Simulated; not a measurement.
**Ca3AsP: response at fixed volumes**

This session takes Ca3AsP and sets out to find the volume at zero pressure and see how it responds at chosen volumes.

Program: an electronic-structure code. Level of theory: DFT PBEsol, scalar-relativistic, plane waves, PAW. These are calculated values, not measurements.

**1. The starting structure**

The structure is cubic, space group Pm-3m (No. 221). Conventional cell: a = 5.900 Å, b = 5.900 Å, c = 5.900 Å, α = 90.00°, β = 90.00°, γ = 90.00°. As (site symmetry m-3m) is surrounded by 12 Ca at 4.17 Å. Around P (site symmetry m-3m) lie 6 Ca at 2.95 Å. Ca (site symmetry 4/mmm) is surrounded by 2 P at 2.95 Å and 4 As at 4.17 Å and 8 Ca at 4.17 Å.

Structure file:

```cif
data_structure
_symmetry_space_group_name_H-M 'P 1'
_symmetry_Int_Tables_number 1
_cell_length_a 5.9000
_cell_length_b 5.9000
_cell_length_c 5.9000
_cell_angle_alpha 90.000
_cell_angle_beta 90.000
_cell_angle_gamma 90.000
_cell_volume 205.38
loop_
_atom_site_label
_atom_site_type_symbol
_atom_site_fract_x
_atom_site_fract_y
_atom_site_fract_z
_atom_site_occupancy
As1 As 0.00000 0.00000 0.00000 1
P1 P 0.50000 0.50000 0.50000 1
Ca1 Ca 0.50000 0.50000 0.00000 1
Ca2 Ca 0.50000 0.00000 0.50000 1
Ca3 Ca 0.00000 0.50000 0.50000 1
```

The cell was made up by rule, so the compound may not exist in this form.

The cell is the ideal cubic antiperovskite prototype; whether it is the stable structure of this composition wasn't checked.

**2. Coarse point 1 of the search for the rest volume**

File input.yaml:

```yaml
crystal:
  lattice:
    - [5.9, 0.0, 0.0]
    - [0.0, 5.9, 0.0]
    - [0.0, 0.0, 5.9]
  atoms:
    - { symbol: As, position: [0.0, 0.0, 0.0] }
    - { symbol: P, position: [0.5, 0.5, 0.5] }
    - { symbol: Ca, position: [0.5, 0.5, 0.0] }
    - { symbol: Ca, position: [0.5, 0.0, 0.5] }
    - { symbol: Ca, position: [0.0, 0.5, 0.5] }
basis:
  ecutwfc: 420
kpoints:
  mp_grid: { grid: [4, 4, 4] }
hamiltonian:
  xc: pbesol
scf:
  occupations: { method: gaussian, width: 0.05 }
output:
  forces: true
  stress: true
  eigenvalues: true
```

On the command line:

```
$ dft run input.yaml --threads 1 --pin off --max-ram 1228MiB --backend cpu --events-out ev --progress --plain --runs-dir out
```

Output, shortened:

```text
[...]
SCF converged after 8 iterations
Free energy (F): -10936.789064 eV
[...]
E sigma→0 (E₀):  -10936.788462 eV
Entropy (-TS):   -0.001205 eV (-0.241 meV/atom)
Fermi energy:    3.644558 eV
[...]
--- Forces (eV/Å), atoms counted from 1 ---
  atom   1  As    -0.00000000    -0.00000000    -0.00000000
  atom   2  P      0.00000000    -0.00000000     0.00000000
  atom   3  Ca     0.00000000     0.00000000     0.00000000
  atom   4  Ca    -0.00000000    -0.00000000    -0.00000000
  atom   5  Ca     0.00000000    -0.00000000    -0.00000000
[...]
--- Stress (GPa, compression-positive) ---
       -7.179828       0.000000       0.000000
        0.000000      -7.179828      -0.000000
        0.000000      -0.000000      -7.179828
  P = ⅓ Tr σ = -7.1798 GPa (-71.798 kbar)
--- Band table (eV; the first three rows and the last of 10) ---
[...]
```

It took 8.4 s on 1 thread of an Arm CPU, shared host; peak memory 0.4 GiB.

**3. Seeking zero pressure, try 2**

input.yaml: that of step 2 with these lines changed.

```diff
@@ -2,5 +2,5 @@
   lattice:
-    - [5.9, 0.0, 0.0]
-    - [0.0, 5.9, 0.0]
-    - [0.0, 0.0, 5.9]
+    - [5.77990254, 0.0, 0.0]
+    - [0.0, 5.77990254, 0.0]
+    - [0.0, 0.0, 5.77990254]
   atoms:
```

On the command line:

```
$ dft run input.yaml --threads 1 --pin off --max-ram 1228MiB --backend cpu --events-out ev --progress --plain --runs-dir out
```

Output, shortened:

```text
[...]
SCF converged after 8 iterations
Free energy (F): -10937.320954 eV
[...]
E sigma→0 (E₀):  -10937.320351 eV
Entropy (-TS):   -0.001205 eV (-0.241 meV/atom)
Fermi energy:    4.047330 eV
[...]
--- Forces (eV/Å), atoms counted from 1 ---
  atom   1  As    -0.00000000    -0.00000000    -0.00000000
  atom   2  P      0.00000000    -0.00000000    -0.00000000
  atom   3  Ca     0.00000000    -0.00000000    -0.00000000
  atom   4  Ca     0.00000000    -0.00000000     0.00000000
  atom   5  Ca     0.00000000    -0.00000000     0.00000000
[...]
--- Stress (GPa, compression-positive) ---
       -6.643901       0.000000      -0.000000
        0.000000      -6.643901       0.000000
        0.000000       0.000000      -6.643901
  P = ⅓ Tr σ = -6.6439 GPa (-66.439 kbar)
--- Band table (eV; the first three rows and the last of 10) ---
[...]
```

Wall time 8.2 s (1 thread of an Arm CPU, shared host); peak memory 0.4 GiB.

**4. Seeking zero pressure, try 3**

input.yaml: that of step 3 with these lines changed.

```diff
@@ -2,5 +2,5 @@
   lattice:
-    - [5.77990254, 0.0, 0.0]
-    - [0.0, 5.77990254, 0.0]
-    - [0.0, 0.0, 5.77990254]
+    - [5.3655862178, 0.0, 0.0]
+    - [0.0, 5.3655862178, 0.0]
+    - [0.0, 0.0, 5.3655862178]
   atoms:
```

On the command line:

```
$ dft run input.yaml --threads 1 --pin off --max-ram 1228MiB --backend cpu --events-out ev --progress --plain --runs-dir out
```

Output, shortened:

```text
[...]
SCF converged after 7 iterations
Free energy (F): -10938.485907 eV
[...]
E sigma→0 (E₀):  -10938.485549 eV
Entropy (-TS):   -0.000717 eV (-0.143 meV/atom)
Fermi energy:    5.800214 eV
[...]
--- Forces (eV/Å), atoms counted from 1 ---
  atom   1  As    -0.00000000     0.00000000    -0.00000000
  atom   2  P      0.00000000    -0.00000000    -0.00000000
  atom   3  Ca     0.00000000    -0.00000000     0.00000000
  atom   4  Ca     0.00000000    -0.00000000     0.00000000
  atom   5  Ca     0.00000000    -0.00000000    -0.00000000
[...]
--- Stress (GPa, compression-positive) ---
       -2.054471       0.000000       0.000000
        0.000000      -2.054471       0.000000
        0.000000       0.000000      -2.054471
  P = ⅓ Tr σ = -2.0545 GPa (-20.545 kbar)
--- Band table (eV; the first three rows and the last of 10) ---
[...]
```

Wall time 5.7 s (1 thread of an Arm CPU, shared host); peak memory 0.37 GiB.

**5. Seeking zero pressure, try 4**

input.yaml: that of step 4 with these lines changed.

```diff
@@ -2,5 +2,5 @@
   lattice:
-    - [5.3655862178, 0.0, 0.0]
-    - [0.0, 5.3655862178, 0.0]
-    - [0.0, 0.0, 5.3655862178]
+    - [5.267251391, 0.0, 0.0]
+    - [0.0, 5.267251391, 0.0]
+    - [0.0, 0.0, 5.267251391]
   atoms:
```

On the command line:

```
$ dft run input.yaml --threads 1 --pin off --max-ram 1228MiB --backend cpu --events-out ev --progress --plain --runs-dir out
```

Output, shortened:

```text
[...]
SCF converged after 7 iterations
Free energy (F): -10938.541850 eV
[...]
E sigma→0 (E₀):  -10938.541837 eV
Entropy (-TS):   -0.000025 eV (-0.005 meV/atom)
Fermi energy:    6.352745 eV
[...]
--- Forces (eV/Å), atoms counted from 1 ---
  atom   1  As    -0.00000000    -0.00000000    -0.00000000
  atom   2  P      0.00000000    -0.00000000     0.00000000
  atom   3  Ca     0.00000000    -0.00000000     0.00000000
  atom   4  Ca     0.00000000    -0.00000000    -0.00000000
  atom   5  Ca     0.00000000    -0.00000000    -0.00000000
[...]
--- Stress (GPa, compression-positive) ---
        0.005553       0.000000       0.000000
       -0.000000       0.005553      -0.000000
        0.000000       0.000000       0.005553
  P = ⅓ Tr σ = 0.0056 GPa (0.056 kbar)
--- Band table (eV; the first three rows and the last of 10) ---
[...]
```

Wall time 5.5 s (1 thread of an Arm CPU, shared host); peak memory 0.37 GiB.

Symmetry fixes shape and atoms, so only the volume is sought, on a coarse mesh:

| try | volume (Å³/atom) | pressure (GPa) |
| --- | --- | --- |
| 1 | 41.076 | -7.18 |
| 2 | 38.618 | -6.64 |
| 3 | 30.895 | -2.05 |
| 4 | 29.227 | 0.01 |

**6. Single point at 1.042 V0**

File input.yaml:

```yaml
crystal:
  lattice:
    - [5.34, 0.0, 0.0]
    - [0.0, 5.34, 0.0]
    - [0.0, 0.0, 5.34]
  atoms:
    - { symbol: As, position: [0.0, 0.0, 0.0] }
    - { symbol: P, position: [0.5, 0.5, 0.5] }
    - { symbol: Ca, position: [0.5, 0.5, 0.0] }
    - { symbol: Ca, position: [0.5, 0.0, 0.5] }
    - { symbol: Ca, position: [0.0, 0.5, 0.5] }
basis:
  ecutwfc: 420
kpoints:
  mp_grid: { grid: [8, 8, 8] }
hamiltonian:
  xc: pbesol
scf:
  occupations: { method: gaussian, width: 0.02 }
output:
  forces: true
  stress: true
  eigenvalues: true
  write_density: true
  write_potential: true
  elf: true
  volumetric_format: npy
```

On the command line:

```
$ dft run input.yaml --threads 1 --pin off --max-ram 1228MiB --backend cpu --events-out ev --progress --plain --runs-dir out
```

Output, shortened:

```text
Warning: RAYON_NUM_THREADS=1 ignored (pool sized by the plan → 1); use --threads N
[...]
Pseudopotentials: kind: paw
Pseudopotential: As, paw, valence charge 15, recommended cutoff 420 eV (normal), As.paw
Pseudopotential: P, paw, valence charge 5, recommended cutoff 420 eV (normal), P.paw
Pseudopotential: Ca, paw, valence charge 10, recommended cutoff 420 eV (normal), Ca.paw
Functional definition: PBEsol
[...]
Crystal: 5 atoms, lattice volume = 152.273 Å³
Basis set: ecut = 420 eV, 2945 PW (Γ), exchange–correlation on 72×72×72 points (8 copies of the dense FFT grid, shifted against one another)
Bands: 30, of which v1, the nominal top of the filled ones, is band 25 counted from 1 (24 counted from 0)
Symmetry: 48 space group operations
Space group: Pm-3m (ITA 221), of the structure as read, at distance tolerance 5.3e-5 Å
k-points: 35 of 512
[...]
SCF iter   1: F=—  HF=-10938.530831 eV  |F-HF|=—  |Δ(HF+E_count)|=         —  Δρ=2.47e-3  dr2=1.60e-2  ethr=1.77e-3  ⟨swp⟩=12.1  Hψ=5910  notcnv=0
[...]
SCF iter   7: F=-10938.525548 eV  HF=-10938.525548 eV  |F-HF|=1.60e-9  |Δ(HF+E_count)|=   1.07e-7  Δρ=4.56e-6  dr2=6.07e-8  ethr=2.00e-10  ⟨swp⟩=15.1  Hψ=7366  notcnv=0
[...]
SCF converged after 7 iterations
Free energy (F): -10938.525548 eV
[...]
E sigma→0 (E₀):  -10938.525548 eV
Entropy (-TS):   -0.000000 eV (-0.000 meV/atom)
Fermi energy:    5.927415 eV
[...]
--- Forces (eV/Å), atoms counted from 1 ---
  atom   1  As    -0.00000000     0.00000000     0.00000000
  atom   2  P      0.00000000    -0.00000000     0.00000000
  atom   3  Ca     0.00000000    -0.00000000     0.00000000
  atom   4  Ca     0.00000000    -0.00000000     0.00000000
  atom   5  Ca     0.00000000    -0.00000000     0.00000000
[...]
--- Stress (GPa, compression-positive) ---
       -1.567391       0.000000       0.000000
        0.000000      -1.567391       0.000000
        0.000000       0.000000      -1.567391
  P = ⅓ Tr σ = -1.5674 GPa (-15.674 kbar)
--- Band table (eV; the first three rows and the last of 35) ---
[...]
```

It took 22 s on 1 thread of an Arm CPU, shared host; peak memory 0.42 GiB.

Density in a lattice plane of the grid's cell (edges 5.34 and 5.34 Å, at 0.500 of the third edge), which holds P and Ca.

Values in e/Å³, 12 rows by 12 columns:
```
0.03 0.03 0.03 0.05 0.34 2.37 4.21 2.37 0.34 0.05 0.03 0.03
0.03 0.03 0.03 0.05 0.12 0.44 0.77 0.44 0.12 0.05 0.03 0.03
0.06 0.05 0.05 0.07 0.13 0.23 0.29 0.23 0.13 0.07 0.05 0.05
0.63 0.34 0.12 0.13 0.27 0.49 0.60 0.49 0.27 0.13 0.12 0.34
4.28 2.37 0.44 0.23 0.49 0.70 0.53 0.70 0.49 0.23 0.44 2.37
6.72 4.21 0.77 0.29 0.60 0.53 0.09 0.53 0.60 0.29 0.77 4.21
4.28 2.37 0.44 0.23 0.49 0.70 0.53 0.70 0.49 0.23 0.44 2.37
0.63 0.34 0.12 0.13 0.27 0.49 0.60 0.49 0.27 0.13 0.12 0.34
0.06 0.05 0.05 0.07 0.13 0.23 0.29 0.23 0.13 0.07 0.05 0.05
0.03 0.03 0.03 0.05 0.12 0.44 0.77 0.44 0.12 0.05 0.03 0.03
0.03 0.03 0.03 0.05 0.34 2.37 4.21 2.37 0.34 0.05 0.03 0.03
0.03 0.03 0.03 0.06 0.63 4.28 6.72 4.28 0.63 0.06 0.03 0.03
```
Columns run along the first of these edges and rows up along the second, over one cell in 12 and 12 even steps from the bottom left corner. Atoms in the plane (fractional): P at (0.50, 0.50), Ca at (0.50, 0.00), Ca at (0.00, 0.50).

ELF in the same plane.

Ten even steps from '0' (0.00) to '9' (0.86):
```
111100026999999962000111
111100003799999730000111
000000000257775200000000
000001111112221111110000
000001344444444444310000
331001478899999887410013
886311489999999998411368
999721489986568998412799
999841489951015998414899
899952489830003898425999
999841489951015998414899
999721489986568998412799
886311489999999998411368
331001478899999887410013
000001344444444444310000
000001111112221111110000
000000000257775200000000
111100003799999730000111
111100026999999962000111
111100028999899982000111
```
Columns run along the first of these edges and rows up along the second, over one cell in 24 and 20 even steps from the bottom left corner. Atoms in the plane (fractional): P at (0.50, 0.50), Ca at (0.50, 0.00), Ca at (0.00, 0.50).

Both are smooth fields of the valence electrons: close to the nuclei they are not physical.

The highest ELF values outside the cores: 0.85 in the shell around P, 1.0 Å from P; 0.72 beside As, off the lines to its neighbours, 1.3 Å from As.

**7. Changing settings: n_extra_bands 4**

input.yaml: that of step 6 with these lines changed.

```diff
@@ -19,9 +19,6 @@
   occupations: { method: gaussian, width: 0.02 }
+  n_extra_bands: 4
 output:
   forces: true
+  eigenvalues: true
   stress: true
-  eigenvalues: true
-  write_density: true
-  write_potential: true
-  elf: true
-  volumetric_format: npy
```

On the command line:

```
$ dft run input.yaml --threads 1 --pin off --max-ram 1228MiB --backend cpu --events-out ev --progress --plain --runs-dir out
```

Output, shortened:

```text
Warning: RAYON_NUM_THREADS=1 ignored (pool sized by the plan → 1); use --threads N
scf.n_extra_bands = 4 over 25 filled bands (N_el = 50.0): the run solves 29 bands
[...]
[... 5 set-up lines as earlier in the session ...]
[...]
Crystal: 5 atoms, lattice volume = 152.273 Å³
Basis set: ecut = 420 eV, 2945 PW (Γ), exchange–correlation on 72×72×72 points (8 copies of the dense FFT grid, shifted against one another)
Bands: 29, of which v1, the nominal top of the filled ones, is band 25 counted from 1 (24 counted from 0)
[... 2 set-up lines as earlier in the session ...]
[...]
SCF iter   7: F=-10938.525548 eV  HF=-10938.525548 eV  |F-HF|=3.32e-9  |Δ(HF+E_count)|=   1.18e-7  Δρ=4.12e-6  dr2=4.91e-8  ethr=2.00e-10  ⟨swp⟩=6.9  Hψ=4122  notcnv=0
[...]
SCF converged after 7 iterations
Free energy (F): -10938.525548 eV
[...]
E sigma→0 (E₀):  -10938.525548 eV
Entropy (-TS):   -0.000000 eV (-0.000 meV/atom)
Fermi energy:    5.927428 eV
[...]
--- Forces (eV/Å), atoms counted from 1 ---
  atom   1  As    -0.00000000     0.00000000     0.00000000
  atom   2  P      0.00000000    -0.00000000     0.00000000
  atom   3  Ca    -0.00000000    -0.00000000     0.00000000
  atom   4  Ca     0.00000000    -0.00000000     0.00000000
  atom   5  Ca     0.00000000     0.00000000     0.00000000
[...]
--- Stress (GPa, compression-positive) ---
       -1.567409       0.000000       0.000000
        0.000000      -1.567409       0.000000
        0.000000       0.000000      -1.567409
  P = ⅓ Tr σ = -1.5674 GPa (-15.674 kbar)
--- Band table (eV; the first three rows and the last of 35) ---
[...]
```

Wall time 17 s (1 thread of an Arm CPU, shared host); peak memory 0.43 GiB.

| run | ending | energy change | pressure (GPa) | gap (eV) | force (eV/Å) | cycles | time |
| --- | --- | --- | --- | --- | --- | --- | --- |
| step 6 | converged | 0 | -1.6 | 0.12 | 0.00 | 7 | 22 s |
| variant | converged | 0.0 meV/atom | -1.6 | 0.12 | 0.00 | 7 | 17 s |

Energy and cycle count are those of the reference, so the change (band count) left the result and the number of cycles as they were.

**8. Results**

| quantity | value |
| --- | --- |
| reference volume V0, last point of the coarse search | 29.23 Å³/atom at 0.0 GPa |
| pressure, gap at 1.042 V0 | -1.6 GPa, 0.12 eV |
| step 7, run with n_extra_bands 4 (against step 6) | 0.0 meV/atom |

At 1.042 V0 the finer mesh gives -1.6 GPa and a gap of 0.12 eV on the mesh.
